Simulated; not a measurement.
# SrHf2IrO6 (element-swapped structure): how the settings move a single-point run

How sensitive is a single-point run of SrHf2IrO6 (element-swapped structure) to its settings? A reference run comes first, then four runs with altered input.

Computed with an electronic-structure code (reference: DFT r2SCAN, plane waves, PAW, scalar-relativistic, no spin polarisation, unless a step's input says otherwise).

## (1) The starting structure

The structure is trigonal, space group R-3m (No. 166). Conventional cell: a = 5.551 Å, b = 5.551 Å, c = 13.450 Å, α = 90.00°, β = 90.00°, γ = 120.00°. Around Ir (site symmetry -3m) lie 6 O at 1.74 Å. Around O (site symmetry m) lie 1 Ir at 1.74 Å and 1 Sr at 2.17 Å. Around Hf (site symmetry 3m) lie 12 O at 2.75 to 2.78 Å. Sr (site symmetry -3m) is surrounded by 6 O at 2.17 Å.

As a file:

```cif
data_structure
_symmetry_space_group_name_H-M 'P 1'
_symmetry_Int_Tables_number 1
_cell_length_a 5.5110
_cell_length_b 5.5110
_cell_length_c 5.5110
_cell_angle_alpha 60.480
_cell_angle_beta 60.480
_cell_angle_gamma 60.480
_cell_volume 119.63
loop_
_atom_site_label
_atom_site_type_symbol
_atom_site_fract_x
_atom_site_fract_y
_atom_site_fract_z
_atom_site_occupancy
Ir1 Ir 0.50000 0.50000 0.50000 1
O1 O 0.72220 0.72220 0.27470 1
O2 O 0.27470 0.72220 0.72220 1
O3 O 0.72220 0.27470 0.72220 1
O4 O 0.27780 0.27780 0.72530 1
O5 O 0.27780 0.72530 0.27780 1
O6 O 0.72530 0.27780 0.27780 1
Hf1 Hf 0.25050 0.25050 0.25050 1
Hf2 Hf 0.74950 0.74950 0.74950 1
Sr1 Sr 0.00000 0.00000 0.00000 1
```

## (2) Baseline

The input, input.yaml:

```yaml
crystal:
  lattice:
    - [5.51097873, 0.0, 0.0]
    - [2.71540791, 4.79556663, 0.0]
    - [2.71540791, 1.58294562, 4.5267776]
  atoms:
    - { symbol: Ir, position: [0.5, 0.5, 0.5] }
    - { symbol: O, position: [0.7222, 0.7222, 0.2747] }
    - { symbol: O, position: [0.2747, 0.7222, 0.7222] }
    - { symbol: O, position: [0.7222, 0.2747, 0.7222] }
    - { symbol: O, position: [0.2778, 0.2778, 0.7253] }
    - { symbol: O, position: [0.2778, 0.7253, 0.2778] }
    - { symbol: O, position: [0.7253, 0.2778, 0.2778] }
    - { symbol: Hf, position: [0.2505, 0.2505, 0.2505] }
    - { symbol: Hf, position: [0.7495, 0.7495, 0.7495] }
    - { symbol: Sr, position: [0.0, 0.0, 0.0] }
  symmetry: { tolerance: 0.0003 }
kpoints:
  mp_grid: { grid: [4, 4, 4], shift: [0, 0, 0] }
magnetization:
  spin_polarized: false
scf:
  occupations: { method: fermi_dirac, width: 0.0133 }
hamiltonian:
  pseudopotentials: { kind: paw }
  xc: r2scan
basis:
  ecutwfc: 500
output:
  forces: true
  stress: true
  eigenvalues: true
```

Command:

```
dft run input.yaml --threads 1 --pin off --max-ram 2560MiB --backend cpu --events-out ev --progress --plain --runs-dir out
```

Standard output (excerpt; [...] marks lines left out):

```text
Warning: crystal.lattice misses the space group found at crystal.symmetry.tolerance 3.0e-4 in a digit that the deck types, which is why this is a warning: making the lattice exact moves one of its numbers by a whole unit of that number's last typed decimal, or more. The operation that it [...]
Warning: RAYON_NUM_THREADS=1 ignored (pool sized by the plan → 1); use --threads N
[...]
Pseudopotentials: kind: paw
Pseudopotential: Ir, paw, valence charge 17, recommended cutoff 500 eV (meta_gga), Ir.paw
Pseudopotential: O, paw, valence charge 6, recommended cutoff 500 eV (meta_gga), O.paw
Pseudopotential: Hf, paw, valence charge 26, recommended cutoff 500 eV (meta_gga), Hf.paw
Pseudopotential: Sr, paw, valence charge 10, recommended cutoff 500 eV (meta_gga), Sr.paw
Functional definition: r2SCAN
[...]
Crystal: 10 atoms, lattice volume = 119.635 Å³
Basis set: ecut = 500 eV, 3053 PW (Γ), exchange–correlation on 180×180×180 points (64 copies of the dense FFT grid, shifted against one another)
Bands: 69, of which v1, the nominal top of the filled ones, is band 58 counted from 1 (57 counted from 0)
Symmetry: 12 space group operations
Space group: R-3m (ITA 166), of the structure as read, at distance tolerance 1.5e-3 Å
k-points: 13 of 64
[...]
SCF iter   1: F=—  HF=-50373.292717 eV  |F-HF|=—  |Δ(HF+E_count)|=         —  Δρ=3.40e-2  dr2=3.38e0  dr2_τ=1.64e0  ethr=1.77e-3  ⟨swp⟩=6.8  Hψ=3742  notcnv=0
[...]
SCF iter  11: F=-50373.232392 eV  HF=-50373.232392 eV  |F-HF|=7.90e-8  |Δ(HF+E_count)|=   1.01e-7  Δρ=6.09e-6  dr2=9.28e-8  dr2_τ=1.41e-9  ethr=8.70e-11  ⟨swp⟩=10.5  Hψ=4585  notcnv=0
[...]
SCF converged after 11 iterations
Free energy (F): -50373.232392 eV
[...]
E sigma→0 (E₀):  -50373.230817 eV
Entropy (-TS):   -0.003149 eV (-0.315 meV/atom)
Fermi energy:    17.206571 eV
[...]
--- Forces (eV/Å), atoms counted from 1 ---
  atom   1  Ir    -0.00000000     0.00000000     0.00000000
  atom   2  O      4.98334919     2.90503912    -3.97147049
  atom   3  O      0.02764884     5.71112114     4.05313830
  atom   4  O      4.98334919    -2.78996364     4.05313866
  atom   5  O     -4.98334919    -2.90503912     3.97147049
  atom   6  O     -4.98334919     2.78996364    -4.05313866
  atom   7  O     -0.02764884    -5.71112114    -4.05313830
  atom   8  Hf    -0.10210444    -0.05952170    -0.04224209
[...]
--- Stress (GPa, compression-positive) ---
       43.754661      -0.492085      -0.349229
       -0.492085      44.311931      -0.203583
       -0.349229      -0.203583      44.454310
  P = ⅓ Tr σ = 44.1736 GPa (441.736 kbar)
--- Band table (eV; the first three rows and the last of 13) ---
[...]
```

Run time: 23 s. Hardware: 1 thread of Arm Neoverse V1, shared host; peak memory 0.86 GiB.

## (3) Variant: chi_scale 0.3, xc lda, accuracy low

input.yaml, as its differences from that of step 2:

```diff
@@ -23,5 +23,6 @@
   occupations: { method: fermi_dirac, width: 0.0133 }
+  initial_density: { chi_scale: 0.3 }
 hamiltonian:
   pseudopotentials: { kind: paw }
-  xc: r2scan
+  xc: lda
 basis:
@@ -32 +33,2 @@
   eigenvalues: true
+accuracy: low
```

Command:

```
dft run input.yaml --threads 1 --pin off --max-ram 2560MiB --backend cpu --events-out ev --progress --plain --runs-dir out
```

Standard output (excerpt; [...] marks lines left out):

```text
Warning: crystal.lattice misses the space group found at crystal.symmetry.tolerance 3.0e-4 in a digit that the deck types, which is why this is a warning: making the lattice exact moves one of its numbers by a whole unit of that number's last typed decimal, or more. The operation that it [...]
Warning: RAYON_NUM_THREADS=1 ignored (pool sized by the plan → 1); use --threads N
[...]
[... 1 set-up line as earlier in the session ...]
Pseudopotential: Ir, paw, valence charge 17, recommended cutoff 420 eV (normal), Ir.paw
Pseudopotential: O, paw, valence charge 6, recommended cutoff 420 eV (normal), O.paw
Pseudopotential: Hf, paw, valence charge 26, recommended cutoff 420 eV (normal), Hf.paw
Pseudopotential: Sr, paw, valence charge 10, recommended cutoff 420 eV (normal), Sr.paw
Functional definition: SPW92
[...]
Crystal: 10 atoms, lattice volume = 119.635 Å³
Basis set: ecut = 500 eV, 3053 PW (Γ)
Bands: 69, of which v1, the nominal top of the filled ones, is band 58 counted from 1 (57 counted from 0)
[... 1 set-up line as earlier in the session ...]
[...]
SCF iter  13: F=-49385.912640 eV  HF=-49385.912640 eV  |F-HF|=2.75e-8  |Δ(HF+E_count)|=   1.04e-8  Δρ=3.77e-6  dr2=1.51e-8  ethr=8.70e-11  ⟨swp⟩=13.8  Hψ=4880  notcnv=0
[...]
SCF converged after 13 iterations
Free energy (F): -49385.912640 eV
[...]
E sigma→0 (E₀):  -49385.912003 eV
Entropy (-TS):   -0.001274 eV (-0.127 meV/atom)
Fermi energy:    16.695901 eV
[...]
--- Forces (eV/Å), atoms counted from 1 ---
  atom   1  Ir     0.00000000    -0.00000000    -0.00000000
  atom   2  O      4.56498177     2.66115220    -3.63548646
  atom   3  O      0.02743614     5.23046114     3.71201763
  atom   4  O      4.56498177    -2.55331460     3.71201796
  atom   5  O     -4.56498177    -2.66115220     3.63548646
  atom   6  O     -4.56498177     2.55331460    -3.71201796
  atom   7  O     -0.02743614    -5.23046114    -3.71201763
  atom   8  Hf    -0.08266092    -0.04818712    -0.03419802
[...]
--- Stress (GPa, compression-positive) ---
       35.061916      -0.370348      -0.262833
       -0.370348      35.481322      -0.153218
       -0.262833      -0.153218      35.588479
  P = ⅓ Tr σ = 35.3772 GPa (353.772 kbar)
--- Band table (eV; the first three rows and the last of 13) ---
[...]
```

It took 17 s on 1 thread of Arm Neoverse V1, shared host; peak memory 0.46 GiB.

Total energies don't compare across a change of functional; the pressure goes from 44.2 to 35.4 GPa and the largest force goes from 7.00 to 6.41 eV/Å. The accuracy level changed too.

## (4) Changed: ecutwfc 33.1 Ry

input.yaml, as its differences from that of step 2:

```diff
@@ -27,3 +27,3 @@
 basis:
-  ecutwfc: 500
+  ecutwfc: "33.1 Ry"
 output:
@@ -32 +32,5 @@
   eigenvalues: true
+  write_density: true
+  write_potential: true
+  elf: true
+  volumetric_format: npy
```

Command:

```
dft run input.yaml --threads 1 --pin off --max-ram 2560MiB --backend cpu --events-out ev --progress --plain --runs-dir out
```

Standard output (excerpt; [...] marks lines left out):

```text
Warning: crystal.lattice misses the space group found at crystal.symmetry.tolerance 3.0e-4 in a digit that the deck types, which is why this is a warning: making the lattice exact moves one of its numbers by a whole unit of that number's last typed decimal, or more. The operation that it [...]
Warning: basis.ecutwfc = 450.3484423711014 eV is below the records' recommended 500 eV, and the density's cutoff is lower with it unless basis.ecutrho_ratio is high enough to keep the records' density cutoff: compare with a run at a higher cutoff
Warning: RAYON_NUM_THREADS=1 ignored (pool sized by the plan → 1); use --threads N
[...]
[... 6 set-up lines as earlier in the session ...]
[...]
Crystal: 10 atoms, lattice volume = 119.635 Å³
[...]
k-points: 13 of 64
[...]
SCF iter   1: F=—  HF=-50373.279030 eV  |F-HF|=—  |Δ(HF+E_count)|=         —  Δρ=3.39e-2  dr2=3.38e0  dr2_τ=1.64e0  ethr=1.77e-3  ⟨swp⟩=6.8  Hψ=3736  notcnv=0
[...]
SCF iter  12: F=-50373.218563 eV  HF=-50373.218563 eV  |F-HF|=1.54e-9  |Δ(HF+E_count)|=   1.17e-8  Δρ=1.20e-6  dr2=2.45e-9  dr2_τ=7.52e-11  ethr=8.70e-11  ⟨swp⟩=13.5  Hψ=6374  notcnv=0
[...]
SCF converged after 12 iterations
Free energy (F): -50373.218563 eV
[...]
E sigma→0 (E₀):  -50373.216990 eV
Entropy (-TS):   -0.003146 eV (-0.315 meV/atom)
Fermi energy:    17.206880 eV
[...]
--- Forces (eV/Å), atoms counted from 1 ---
  atom   1  Ir     0.00000000    -0.00000000     0.00000000
  atom   2  O      4.98539885     2.90623397    -3.97316409
  atom   3  O      0.02761082     5.71349811     4.05482521
  atom   4  O      4.98539885    -2.79116792     4.05482557
  atom   5  O     -4.98539885    -2.90623397     3.97316409
  atom   6  O     -4.98539885     2.79116792    -4.05482557
  atom   7  O     -0.02761082    -5.71349811    -4.05482521
  atom   8  Hf    -0.10213943    -0.05954210    -0.04225657
[...]
--- Stress (GPa, compression-positive) ---
       43.782389      -0.492084      -0.349228
       -0.492084      44.339657      -0.203582
       -0.349228      -0.203582      44.482036
  P = ⅓ Tr σ = 44.2014 GPa (442.014 kbar)
--- Band table (eV; the first three rows and the last of 13) ---
[...]
```

Run time: 23 s. Hardware: 1 thread of Arm Neoverse V1, shared host; peak memory 0.71 GiB.

Changing the cutoff moves the energy by +1.4 meV/atom. The lower cutoff gives the higher energy: the smaller basis describes the state less well. The log warns that the cutoff is under what these potentials recommend, so the shift is basis error.

## (5) Changed: mp_grid.shift [0.5, 0.5, 0.5], spin_polarized true, hubbard.sites [{species: Ir, l: d, u_eff: 4.0}], hubbard.double_counting fll

input.yaml, as its differences from that of step 2:

```diff
@@ -18,5 +18,5 @@
 kpoints:
-  mp_grid: { grid: [4, 4, 4], shift: [0, 0, 0] }
+  mp_grid: { grid: [4, 4, 4], shift: [0.5, 0.5, 0.5] }
 magnetization:
-  spin_polarized: false
+  spin_polarized: true
 scf:
@@ -26,2 +26,3 @@
   xc: r2scan
+  hubbard: { sites: [{ species: Ir, l: d, u_eff: 4.0 }], double_counting: fll }
 basis:
```

Command:

```
dft run input.yaml --threads 1 --pin off --max-ram 2560MiB --backend cpu --events-out ev --progress --plain --runs-dir out
```

Standard output (excerpt; [...] marks lines left out):

```text
Warning: crystal.lattice misses the space group found at crystal.symmetry.tolerance 3.0e-4 in a digit that the deck types, which is why this is a warning: making the lattice exact moves one of its numbers by a whole unit of that number's last typed decimal, or more. The operation that it [...]
Warning: RAYON_NUM_THREADS=1 ignored (pool sized by the plan → 1); use --threads N
Ir: projections on atomic orbitals take those of the free atom [Kr 4d10 4f14] 5s2 5p6 5d7 6s2, of charge +0.00 (hamiltonian.pseudopotentials.projection_atoms); the dataset's partial waves leave at most 8.4e-5 of an orbital's norm unspanned inside its sphere
O: projections on atomic orbitals take those of the free atom [He] 2s2 2p4, of charge +0.00 (hamiltonian.pseudopotentials.projection_atoms); the dataset's partial waves leave at most 1.9e-8 of an orbital's norm unspanned inside its sphere
[...]
SCF converged after 24 iterations
Magnetization: 0.2437 μB (57.6218 up, 57.3782 down)
Absolute magnetization: 0.4004 μB (∫|ρ↑−ρ↓|, with the PAW one-centre terms)
Spin contamination: 0.0075 ħ² per cell (⟨S²⟩ above its minimum at these occupations)
[...]
Free energy (F): -50369.668959 eV
[...]
E sigma→0 (E₀):  -50369.668309 eV
Entropy (-TS):   -0.001300 eV (-0.130 meV/atom)
Fermi energy:    17.141377 eV
[...]
--- Forces (eV/Å), atoms counted from 1 ---
  atom   1  Ir    -0.00000000     0.00000000     0.00000000
  atom   2  O      5.48763421     3.19901164    -4.44178921
  atom   3  O     -0.02576222     6.32087970     4.48587921
  atom   4  O      5.48763421    -3.13688556     4.48587961
  atom   5  O     -5.48763421    -3.19901164     4.44178921
  atom   6  O     -5.48763421     3.13688556    -4.48587961
  atom   7  O      0.02576222    -6.32087970    -4.48587921
  atom   8  Hf    -0.16842528    -0.09818338    -0.06967998
[...]
--- Stress (GPa, compression-positive) ---
       44.927255      -0.909428      -0.645414
       -0.909428      45.957152      -0.376244
       -0.645414      -0.376244      46.220285
  P = ⅓ Tr σ = 45.7016 GPa (457.016 kbar)
--- Band table (eV; the first three rows and the last of 20) ---
[...]
Occupation matrices written to <dir>
```

Wall time 73 s (1 thread of Arm Neoverse V1, shared host); peak memory 1.1 GiB.

Changing the k-point mesh, spin polarisation and Hubbard U moves the energy by +356.3 meV/atom, and the pressure goes from 44.2 to 45.7 GPa, the absolute moment goes from 0.00 to 0.40 μB and the largest force goes from 7.00 to 7.75 eV/Å. The U term adds an energy of its own, so the shift says nothing about which run is better. Cost: 24 SCF cycles against 11, 73 s against 23 s.

## (6) Changed: mp_grid.shift [0.5, 0.5, 0.5]

input.yaml, as its differences from that of step 2:

```diff
@@ -18,3 +18,3 @@
 kpoints:
-  mp_grid: { grid: [4, 4, 4], shift: [0, 0, 0] }
+  mp_grid: { grid: [4, 4, 4], shift: [0.5, 0.5, 0.5] }
 magnetization:
```

Command:

```
dft run input.yaml --threads 1 --pin off --max-ram 2560MiB --backend cpu --events-out ev --progress --plain --runs-dir out
```

Standard output (excerpt; [...] marks lines left out):

```text
Warning: crystal.lattice misses the space group found at crystal.symmetry.tolerance 3.0e-4 in a digit that the deck types, which is why this is a warning: making the lattice exact moves one of its numbers by a whole unit of that number's last typed decimal, or more. The operation that it [...]
Warning: RAYON_NUM_THREADS=1 ignored (pool sized by the plan → 1); use --threads N
[...]
[... 6 set-up lines as earlier in the session ...]
[...]
Crystal: 10 atoms, lattice volume = 119.635 Å³
Basis set: ecut = 500 eV, 3053 PW (Γ), exchange–correlation on 180×180×180 points (64 copies of the dense FFT grid, shifted against one another)
[...]
SCF iter  11: F=-50373.217511 eV  HF=-50373.217511 eV  |F-HF|=5.78e-9  |Δ(HF+E_count)|=   1.61e-7  Δρ=2.05e-6  dr2=7.13e-9  dr2_τ=1.84e-9  ethr=8.70e-11  ⟨swp⟩=10.5  Hψ=3715  notcnv=0
[...]
SCF converged after 11 iterations
Free energy (F): -50373.217511 eV
[...]
E sigma→0 (E₀):  -50373.214945 eV
Entropy (-TS):   -0.005130 eV (-0.513 meV/atom)
Fermi energy:    17.268019 eV
[...]
--- Forces (eV/Å), atoms counted from 1 ---
  atom   1  Ir    -0.00000000    -0.00000000     0.00000000
  atom   2  O      4.96931760     2.89685942    -3.99498446
  atom   3  O     -0.00092903     5.71117803     4.05317868
  atom   4  O      4.96931760    -2.81485968     4.05317904
  atom   5  O     -4.96931760    -2.89685942     3.99498446
  atom   6  O     -4.96931760     2.81485968    -4.05317904
  atom   7  O      0.00092903    -5.71117803    -4.05317868
  atom   8  Hf    -0.17570904    -0.10242944    -0.07269338
[...]
--- Stress (GPa, compression-positive) ---
       43.724460      -0.890950      -0.632300
       -0.890950      44.733431      -0.368599
       -0.632300      -0.368599      44.991218
  P = ⅓ Tr σ = 44.4830 GPa (444.830 kbar)
--- Band table (eV; the first three rows and the last of 10) ---
[...]
```

It took 19 s on 1 thread of Arm Neoverse V1, shared host; peak memory 0.84 GiB.

Changing the k-point mesh moves the energy by +1.5 meV/atom, and the pressure goes from 44.2 to 44.5 GPa. The energy is not variational in the mesh, so the sign tells nothing.

## (7) Comparison

```csv
run,ending,energy change,pressure (GPa),gap (eV),abs. moment (μB),force (eV/Å),cycles,time
reference,converged,0,44.2,0.00,0.00,7.00,11,23 s
"1: chi_scale 0.3, xc lda, accuracy low",converged,not comparable,35.4,0.00,0.00,6.41,13,17 s
2: ecutwfc 33.1 Ry,converged,+1.4 meV/atom,44.2,0.00,0.00,7.01,12,23 s
"3: mp_grid.shift [0.5, 0.5, 0.5], spin_polarized true, hubbard.sites [{species: Ir, l: d, u_eff: 4.0}], hubbard.double_counting fll",converged,+356.3 meV/atom (U changed: no physical gain or loss),45.7,-,0.40,7.75,24,73 s
"4: mp_grid.shift [0.5, 0.5, 0.5]",converged,+1.5 meV/atom,44.5,0.00,0.00,7.00,11,19 s
```

Times don't compare one to one where runs were asked for different outputs or read a saved state (see the inputs); cycles may leave out searches for a lower state.

Residual by cycle in the longest SCF loop of each run; runs are numbered as in the table. The quantity is the density residual dr2, in eV.

```csv
cycle,reference,run 1,run 2,run 3,run 4
1,3.38,2.1e3,3.38,129,3.37
3,0.185,11.1,0.185,3.38,0.0944
5,0.00222,1.59,0.00191,12.2,0.00297
7,2.4e-5,0.022,6.1e-5,4.74,1.8e-4
9,1.2e-5,6.7e-4,2.6e-5,0.0357,1.5e-5
11,9.3e-8,2.2e-6,2.4e-7,0.00229,7.1e-9
14,-,-,-,0.00167,-
16,-,-,-,2.6e-4,-
18,-,-,-,1.5e-5,-
20,-,-,-,6.7e-7,-
22,-,-,-,3.1e-8,-
24,-,-,-,3.3e-10,-
```

What this shows: Of the converged runs whose energies compare with the reference's, «mp_grid.shift [0.5, 0.5, 0.5]» moves the energy most (+1.5 meV/atom). Run 2 ran under the cutoff that the potentials recommend, as the log warns, so basis error is mixed into its values. A changed U is a change of model: its shifts are not errors of convergence. The structure is not at rest: the sound run finds 44 GPa, so these are no properties of the relaxed crystal. 

The reference is no final answer either: it is run without spin, though an odd electron count or open d shells could carry moments; its mesh is coarse for a cell with so small a gap or none; the structure is made up and not relaxed.
